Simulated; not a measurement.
# PBE-QIDH/def2-TZVPP (core potential) run of PbSe (SMILES [Se][Pb])

What is the energy change on altering one bond length of PbSe at PBE-QIDH/def2-TZVPP (core potential)? 

The calculation is run with an electronic-structure code.

1 further run of the same task is left out (set aside as unsound or not needed).

### Step 1. The molecule

PbSe: 2 atoms, total charge 0, spin state singlet. SMILES: `[Se][Pb]`. The coordinates come from a PBE0-D4/def2-TZVP relaxation.

Bond lengths: Se1–Pb2 2.402 Å.

### Step 2. A single-point energy at PBE-QIDH/def2-TZVPP (core potential)

in.yaml reads:

```yaml
crystal:
  periodic: [false, false, false]
  atoms:
    - symbol: Se
      position_ang: [0.000000, -0.000000, -0.004980]
    - symbol: Pb
      position_ang: [-0.000000, 0.000000, 2.397170]
basis:
  gaussian:
    orbitals: def2-TZVPP
hamiltonian:
  xc: {name: PBE-QIDH}
correlation:
  frozen_orbitals: {Pb: 4, Se: 9}
accuracy: high
output:
  orbitals: {seedname: orbitals}
```

Launch:

```
$ dft run in.yaml --threads 1 --pin off --max-ram 3480MiB --events-out events.jsonl --progress --plain --runs-dir runs
```

The program printed:

```text
Warning: RAYON_NUM_THREADS=1 ignored (pool sized by the plan → 1); use --threads N
Functional definition: PBE-QIDH
  name "PBE-QIDH"
  parameter a = 3^(-1/3)
  parameter c = 1/3
  exchange = (1 - a)*pbe_x + a*exact_x
  correlation = (1 - c)*pbe_c + c*(mp2_os + mp2_ss)
1451 factors; integrals over basis functions are off by at most 4.3e-9 eV
mean field evaluation 1: about -70567.8698 eV, gradient 2.3e1 eV
mean field evaluation 2: about -70567.9517 eV, gradient 2.3e1 eV
mean field evaluation 4: about -70570.2796 eV, gradient 2.2e0 eV
mean field evaluation 8: about -70570.3021 eV, gradient 2.4e-1 eV
mean field evaluation 16: about -70570.3023 eV, gradient 3.5e-4 eV
mean field -70570.30234074 eV, -2593.4107767533 hartree, gradient 2.8e-8 eV, S^2 0.000000; 0 other end points of the search recorded, 0 dependent functions left out
13 core orbitals not correlated: weight in the atoms' cores, before any rotation towards them, 1.000 or more for the frozen orbitals, at most 0.000 for the correlated occupied ones
reference -70570.30234152 eV, -2593.4107767818 hartree; 15, 15 occupied and 70, 70 virtual orbitals, 1451 factors
second order -20.00111525 eV of doubles, -0.00000000 eV of singles
Total energy: -70576.96937994 eV, -2593.6557859246 hartree
```

Wall time 12 s (1 thread of Arm Neoverse V1, shared host); peak memory 0.27 GiB.

### Step 3. The distorted shape, same level

job.yaml reads:

```yaml
crystal:
  periodic: [false, false, false]
  atoms:
    - {symbol: Se, position_ang: [0.000000, -0.000000, -0.365330]}
    - {symbol: Pb, position_ang: [-0.000000, 0.000000, 2.397170]}
basis:
  gaussian: {orbitals: def2-TZVPP}
hamiltonian: {xc: {name: PBE-QIDH}}
correlation: {frozen_orbitals: {Pb: 4, Se: 9}}
accuracy: high
output: {orbitals: {seedname: orbitals}}
```

Launch:

```
$ dft run job.yaml --threads 1 --pin off --max-ram 3480MiB --events-out events.jsonl --progress --plain --runs-dir runs
```

The program printed (excerpt; [...] marks lines left out):

```text
Warning: RAYON_NUM_THREADS=1 ignored (pool sized by the plan → 1); use --threads N
[... 2 set-up lines as earlier in the session ...]
[...]
1422 factors; integrals over basis functions are off by at most 4.4e-9 eV
[...]
mean field -70569.32346099 eV, -2593.3748035859 hartree, gradient 4.7e-8 eV, S^2 0.000000; 0 other end points of the search recorded, 0 dependent functions left out; unrestricted orbitals would lower it
13 core orbitals not correlated: weight in the atoms' cores, before any rotation towards them, 1.000 or more for the frozen orbitals, at most 0.000 for the correlated occupied ones
reference -70569.32346175 eV, -2593.3748036140 hartree; 15, 15 occupied and 70, 70 virtual orbitals, 1422 factors
second order -20.42539823 eV of doubles, -0.00000000 eV of singles
Total energy: -70576.13192783 eV, -2593.6250101273 hartree
```

Wall time 12 s (1 thread of Arm Neoverse V1, shared host); peak memory 0.33 GiB.

### Step 4. Summary of results

Level: PBE-QIDH/def2-TZVPP (core potential), 13 core orbitals frozen.

```
                                                           quantity           value
                                          first shape: total energy  -2593.65579 Eh
                     first shape: HOMO energy (SCF part's orbitals)        -8.12 eV
                     first shape: LUMO energy (SCF part's orbitals)        -1.17 eV
                   first shape: HOMO–LUMO gap (SCF part's orbitals)         6.96 eV
                                      distorted shape: total energy  -2593.62501 Eh
                 distorted shape: HOMO energy (SCF part's orbitals)        -7.36 eV
                 distorted shape: LUMO energy (SCF part's orbitals)        -1.82 eV
               distorted shape: HOMO–LUMO gap (SCF part's orbitals)         5.54 eV
energy change with the Se1–Pb2 bond stretched from 2.402 to 2.763 Å        0.837 eV
```

What this shows: With the Se1–Pb2 bond stretched from 2.402 to 2.763 Å the energy rises by 0.84 eV (80.8 kJ/mol). The first shape isn't relaxed at this level, so the change isn't measured from a minimum. The restricted solution (distorted shape) is unstable to spin breaking: an unrestricted one lies lower.
